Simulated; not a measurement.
C2H3BrFI, SMILES FCC(Br)I: vertical energies of changing the electron count, run with the Python package of the program (0.2.0).

The script, `ip.py`:
```python
"""Vertical ionisation energy and electron affinity of C2H3BrFI."""

import dft as az


def total_energy(molecule, charge=0, unpaired=0):
    calc = (
        molecule.calculation()
        .basis(gaussian="def2-SVPD")
        .functional("hf")
    )
    if charge:
        calc = calc.charge(charge)
    if unpaired:
        calc = calc.spin("collinear", total=unpaired)
    report = calc.run(threads=1, pin="off").report
    if report["published_state_doubts"]:
        print("  doubts:", report["published_state_doubts"])
    return report["free_energy_ev"]

GEOMETRY = """
F    -0.54270    1.13040    1.29480
C     0.30920    0.35450    0.67280
C    -0.40090   -0.38950   -0.47250
Br    0.90290   -1.79090   -1.10710
I    -0.81270    0.85720   -2.11960
H     1.15250    0.98960    0.33440
H     0.71240   -0.32710    1.44480
H    -1.22860   -0.88140   -0.10330
"""

geometry = az.Crystal.molecule()
for line in GEOMETRY.strip().splitlines():
    symbol, *xyz = line.split()
    geometry = geometry.atom(symbol, [float(v) for v in xyz])

# delta-SCF style differences, no relaxation
parent = total_energy(geometry, 0, 0)
cation = total_energy(geometry, 1, 1)
print(f"E(N)   = {parent:.5f} eV")
print(f"E(N-1) = {cation:.5f} eV  (1 unpaired)")
print(f"vertical ionisation energy {cation - parent:.3f} eV")
anion = total_energy(geometry, -1, 1)
print(f"E(N+1) = {anion:.5f} eV  (1 unpaired)")
print(f"vertical electron affinity {parent - anion:.3f} eV" + ("" if anion < parent else " (unbound in this basis)"))
print(f"fundamental gap IP - EA = {cation + anion - 2 * parent:.3f} eV")
```

What does it cost to change the electron count at this fixed geometry?

At this unrelaxed geometry removing an electron costs 9.05 eV and an added one is unbound in this basis (by 0.73 eV).

What the script printed:

```console
$ python ip.py
E(N)   = -82872.80003 eV
E(N-1) = -82863.74594 eV  (1 unpaired)
vertical ionisation energy 9.054 eV
E(N+1) = -82872.07437 eV  (1 unpaired)
vertical electron affinity -0.726 eV (unbound in this basis)
fundamental gap IP - EA = 9.780 eV
```

What to keep in mind:
- Total energies depend on the basis set; only differences at equal settings carry meaning.
- The geometry is a force-field or estimated start, not a minimum of this method, and the basis set is short of its limit. All parts are taken at fixed geometry, without zero-point energy. At an unrelaxed start these energies can be a whole eV from those at the minimum, and a small affinity can change sign.
- def2 sets replace the cores of elements past krypton by effective core potentials.
- Hartree-Fock leaves correlation out, so bond, atomisation and ionisation energies come out well too low.
- A negative electron affinity means that the anion is unbound here; its size hangs on the basis and tends to about zero as the basis grows, and so does its part in any gap built on it.
- Timing: 2.1 min on 1 thread of Arm Neoverse V1 (shared host), peak memory 0.82 GiB.
